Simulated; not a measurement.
# H6N2SSi (built from SMILES N[SiH](N)S): search for a transition state

Is there a first-order saddle for this 1,2-elimination, which should form H2–H4 and break Si1–H2, S3–H4, and which two structures does it connect?

Program: an electronic-structure code, Gaussian basis. Level of theory: PBE0-D4, def2-SVP first, then def2-TZVP. These are calculated values, not measurements.

21 further runs of the same task are left out: 21 set aside as unsound or not needed.

## Step 1: The starting structure

The guess: 10 atoms, charge 0, spin multiplicity 1.

Atoms are counted from 1 here; the program's logs count them from 0.

Bond lengths: Si1–S3 2.042 Å, Si1–N5 1.697 Å, Si1–N6 1.700 Å, N5–H7 1.004 Å, N5–H8 1.004 Å, N6–H9 1.005 Å, N6–H10 1.004 Å. Angles: S3–Si1–N5 124.1°, S3–Si1–N6 123.9°, N5–Si1–N6 107.7°, Si1–N5–H7 121.2°, Si1–N5–H8 124.5°, H7–N5–H8 112.8°, Si1–N6–H9 123.5°, Si1–N6–H10 120.3°, H9–N6–H10 112.4°.

Coordinates:

```
atom    x (Å)    y (Å)    z (Å)
 Si1  -0.3221   0.1341  -0.1173
  H2   0.4837  -0.7623  -1.5571
  S3  -1.7583   0.4032  -1.5433
  H4  -0.3160  -0.5313  -2.0756
  N5   0.7571   1.3433   0.3849
  N6  -0.4287  -1.0136   1.1317
  H7   0.8685   2.1918  -0.1397
  H8   1.4758   1.2139   1.0743
  H9   0.3195  -1.2039   1.7755
 H10  -1.0797  -1.7750   1.0665
```

Distances that are to change: H2–H4 0.98 Å, Si1–H2 1.88 Å, S3–H4 1.80 Å.

## Step 2: Relaxing the guess with the reacting distances held

Contents of hold/in.yaml:

```yaml
crystal:
  periodic: [false, false, false]
  atoms:
    - {symbol: Si, position_ang: [-0.322100, 0.134100, -0.117300]}
    - {symbol: H, position_ang: [0.483700, -0.762300, -1.557100]}
    - {symbol: S, position_ang: [-1.758300, 0.403200, -1.543300]}
    - {symbol: H, position_ang: [-0.316000, -0.531300, -2.075600]}
    - {symbol: N, position_ang: [0.757100, 1.343300, 0.384900]}
    - {symbol: N, position_ang: [-0.428700, -1.013600, 1.131700]}
    - {symbol: H, position_ang: [0.868500, 2.191800, -0.139700]}
    - {symbol: H, position_ang: [1.475800, 1.213900, 1.074300]}
    - {symbol: H, position_ang: [0.319500, -1.203900, 1.775500]}
    - {symbol: H, position_ang: [-1.079700, -1.775000, 1.066500]}
basis:
  gaussian: {orbitals: def2-SVP}
hamiltonian: {xc: pbe0, dispersion: d4}
relax: {f_tol: 0.08, max_steps: 120, escape_saddle: false, constraints: [{distance: [1, 3]}, {distance: [0, 1]}, {distance: [2, 3]}]}
```

No record of the launch command was kept for these runs.

The runs that follow: Saddle search in the small basis; Saddle search in triple zeta; Checking the order of the point; Relaxing after a step of 0.30 Å one way along the mode; Relaxing after a step of 0.30 Å the other way along the mode.

What does the calculation give? Wanted: imaginary mode; barrier from the start side; barrier from the end side; energy of the step; pairs that change; zero-point energy at the saddle.

The runs gave:

| quantity | value |
| --- | --- |
| imaginary mode | 1165i cm⁻¹ |
| barrier from the start side | 168.9 kJ/mol |
| barrier from the end side | 92.8 kJ/mol |
| energy of the step | +76.0 kJ/mol |
| pairs that change | H2–H4 formed, Si1–H2 broken, S3–H4 broken |
| zero-point energy at the saddle | 1.848 eV |

In words: One imaginary mode, 1165i cm⁻¹, makes this a first-order saddle. It joins the planned start and end. At PBE0-D4/def2-TZVP the electronic barrier is 168.9 kJ/mol, about 68 kT at 298 K, and the step runs 76.0 kJ/mol uphill. With so stiff a mode tunnelling counts: Wigner's rough correction is a factor of 2.3 at 298 K. The ends are the nearest minima, not always the lowest complexes.

Run times: 97 of the runs behind this (inputs of 2 to 10 atoms) took 0.1 to 88 s of wall time each (median 2.9 s), on 4 threads (processor not recorded). Of these: PBE0-D4/def2-TZVP relaxation (2 runs, 2 to 8 atoms), 0.15 to 7 s each; PBE0-D4/def2-SVP (10 atoms), 7.5 s; PBE0-D4/def2-TZVP (2 runs, 10 atoms), 37 to 41 s each; PBE0-D4/def2-TZVP vibrational analysis (5 runs, 2 to 10 atoms), 0.25 to 88 s each. The times give a sense of scale, and aren't a controlled comparison. The program was a development build.
